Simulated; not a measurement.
# NbCr2: one candidate structure

Aim: relax NbCr2 from this start, 2H molybdenite type (P6_3/mmc, No. 194), and see where it ends.

Computed with an electronic-structure code (DFT PBE, scalar-relativistic, plane waves, PAW, unless a step's input says otherwise).

## (1) Starting point

Symmetry: P6_3/mmc, No. 194, hexagonal system. The conventional cell has a = 2.884 Å, b = 2.884 Å, c = 11.216 Å, α = 90.00°, β = 90.00°, γ = 120.00°. Nb (site symmetry -6m2) is surrounded by 6 Cr at 2.16 Å. Cr (site symmetry 3m) has 3 Nb at 2.16 Å as nearest neighbours.

Coordinates:

```cif
data_structure
_symmetry_space_group_name_H-M 'P 1'
_symmetry_Int_Tables_number 1
_cell_length_a 2.8835
_cell_length_b 2.8835
_cell_length_c 11.2158
_cell_angle_alpha 90.000
_cell_angle_beta 90.000
_cell_angle_gamma 120.000
_cell_volume 80.76
loop_
_atom_site_label
_atom_site_type_symbol
_atom_site_fract_x
_atom_site_fract_y
_atom_site_fract_z
_atom_site_occupancy
Nb1 Nb 0.33333 0.66667 0.25000 1
Nb2 Nb 0.66667 0.33333 0.75000 1
Cr1 Cr 0.33333 0.66667 0.62750 1
Cr2 Cr 0.66667 0.33333 0.12750 1
Cr3 Cr 0.33333 0.66667 0.87250 1
Cr4 Cr 0.66667 0.33333 0.37250 1
```

## (2) A first look at the start

input.yaml reads:

```yaml
crystal:
  lattice:
    - [2.8835428729, 0.0, 0.0]
    - [-1.4417714365, 2.4972213809, 0.0]
    - [0.0, 0.0, 11.2157993229]
  atoms:
    - { symbol: Nb, position: [0.3333333333, 0.6666666667, 0.25] }
    - { symbol: Nb, position: [0.6666666667, 0.3333333333, 0.75] }
    - { symbol: Cr, position: [0.3333333333, 0.6666666667, 0.6275], spin: 3.0 }
    - { symbol: Cr, position: [0.6666666667, 0.3333333333, 0.1275], spin: 3.0 }
    - { symbol: Cr, position: [0.3333333333, 0.6666666667, 0.8725], spin: 3.0 }
    - { symbol: Cr, position: [0.6666666667, 0.3333333333, 0.3725], spin: 3.0 }
basis:
  ecutwfc: 420
kpoints:
  mp_grid: { grid: [6, 6, 2] }
hamiltonian:
  xc: pbe
scf:
  occupations: { method: gaussian, width: 0.1 }
  lower_state_search: "off"
output:
  forces: true
  stress: true
  eigenvalues: true
  populations: true
magnetization:
  spin_polarized: true
```

Run with:

```sh
$ dft run input.yaml --threads 1 --pin off --max-ram 2560MiB --backend cpu --events-out ev --progress --plain --runs-dir out
```

Standard output (excerpt; [...] marks lines left out):

```text
Warning: RAYON_NUM_THREADS=1 ignored (pool sized by the plan → 1); use --threads N
[...]
Pseudopotentials: kind: paw
Pseudopotential: Nb, paw, valence charge 13, recommended cutoff 420 eV (normal), Nb.paw
Pseudopotential: Cr, paw, valence charge 14, recommended cutoff 420 eV (normal), Cr.paw
Functional definition: PBE
[...]
Crystal: 6 atoms, lattice volume = 80.763 Å³
Basis set: ecut = 420 eV, 1597 PW (Γ), exchange–correlation on 40×40×150 points (8 copies of the dense FFT grid, shifted against one another)
Bands: 57, of which v1, the nominal top of the filled ones, is band 41 counted from 1 (40 counted from 0)
Symmetry: 24 space group operations
Space group: P63/mmc (ITA 194), of the structure as read, at distance tolerance 4.3e-5 Å
[...]
  atom   3  Cr    -0.00000000    -0.00000000    -9.24759799
  atom   4  Cr     0.00000000     0.00000000    -9.24759799
  atom   5  Cr    -0.00000000    -0.00000000     9.24759799
  atom   6  Cr     0.00000000     0.00000000     9.24759799
[...]
--- Stress (GPa, compression-positive) ---
       74.011205       0.000000       0.000000
        0.000000      74.011205       0.000000
        0.000000       0.000000      81.253681
  P = ⅓ Tr σ = 76.4254 GPa (764.254 kbar)
--- Band table (eV; the first three rows and the last of 28) ---
[...]
--- Löwdin populations: 6 sites ---
  site symbol       q [e]    m [muB]
     0     Nb     13.2386    -0.1116
     1     Nb     13.2386    -0.1116
     2     Cr     13.8091     0.8994
     3     Cr     13.8091     0.8994
     4     Cr     13.8091     0.8994
     5     Cr     13.8091     0.8994
  spilling = 0.003493 (of n_electrons = 82.000000)
```

Run time: 15 s. Hardware: 1 thread of Intel Xeon Platinum 8259CL at 2.50GHz (Skylake/Cascade Lake), shared host; peak memory 0.48 GiB.

By site:

| atom | moment in the atom's sphere (μB) | Löwdin electrons |
| --- | --- | --- |
| Nb1 | -0.03 | 13.24 |
| Nb2 | -0.03 | 13.24 |
| Cr3 | 0.76 | 13.81 |
| Cr4 | 0.76 | 13.81 |
| Cr5 | 0.76 | 13.81 |
| Cr6 | 0.76 | 13.81 |

The Löwdin counts miss 0.29 of the 82 electrons, which the atomic orbitals do not span, so they are no charges.

Read-out: pressure 76.4 GPa, largest force 9.25 eV/Å, gap on this mesh none (metal). With stress or forces this large, a rough relaxation on a coarse mesh goes ahead of the careful one.

(Part 1 of 4 ends here.)
